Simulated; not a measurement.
# SiB: the cost of one run

Method: DFT PBE, scalar-relativistic, plane waves, PAW.

4 further runs of the same task are left out: 1 that didn't finish, 3 set aside as unsound or not needed.

## (1) The starting structure

The structure is hexagonal, space group P6_3mc (No. 186). Conventional cell: a = 3.092 Å, b = 3.092 Å, c = 5.074 Å, α = 90.00°, β = 90.00°, γ = 120.00°. Around Si (site symmetry 3m) lie 4 C at 1.89 to 1.91 Å. C (site symmetry 3m) is surrounded by 4 Si at 1.89 to 1.91 Å.

Coordinates:

```cif
data_structure
_symmetry_space_group_name_H-M 'P6_3mc'
_symmetry_Int_Tables_number 186
_cell_length_a 3.0919
_cell_length_b 3.0919
_cell_length_c 5.0743
_cell_angle_alpha 90.000
_cell_angle_beta 90.000
_cell_angle_gamma 120.000
_cell_volume 42.01
loop_
_atom_site_label
_atom_site_type_symbol
_atom_site_symmetry_multiplicity
_atom_site_Wyckoff_symbol
_atom_site_fract_x
_atom_site_fract_y
_atom_site_fract_z
_atom_site_occupancy
Si1 Si 2 b 0.33333 0.66667 0.49958 1
C1 C 2 b 0.33333 0.66667 0.87542 1
```

It goes back to an entry of the Materials Project.

It is the result of an earlier relaxation at this level (volume 10.50 Å³/atom; gap on the mesh: 2.31 eV).

## (2) Swap C → B

SiB starts from the relaxed positions of SiC, with all lengths scaled by 1.027, a guess from tabulated radii.

## (3) Probe: one point at the start (SiB)

File input.yaml:

```yaml
crystal:
  lattice:
    - [3.1751537432, 0.0, 0.0]
    - [-1.5875768716, 2.7497638026, 0.0]
    - [0.0, 0.0, 5.2108631886]
  atoms:
    - { symbol: Si, position: [0.3333333333, 0.6666666667, 0.4995817072] }
    - { symbol: Si, position: [0.6666666667, 0.3333333333, 0.9995817072] }
    - { symbol: B, position: [0.3333333333, 0.6666666667, 0.8754182928] }
    - { symbol: B, position: [0.6666666667, 0.3333333333, 0.3754182928] }
basis:
  ecutwfc: 420
kpoints:
  mp_grid: { grid: [6, 6, 4] }
hamiltonian:
  xc: pbe
scf:
  occupations: { method: gaussian, width: 0.1 }
output:
  forces: true
  stress: true
  eigenvalues: true
```

On the command line:

```console
dft run input.yaml --threads 1 --pin off --max-ram 2560MiB --backend cpu --events-out ev --progress --plain --runs-dir out
```

What time and memory should one allow on 1 thread of Intel Xeon at 2.50GHz (Skylake/Cascade Lake), shared host?

About 2.5 s, with a peak of 0.31 GiB.
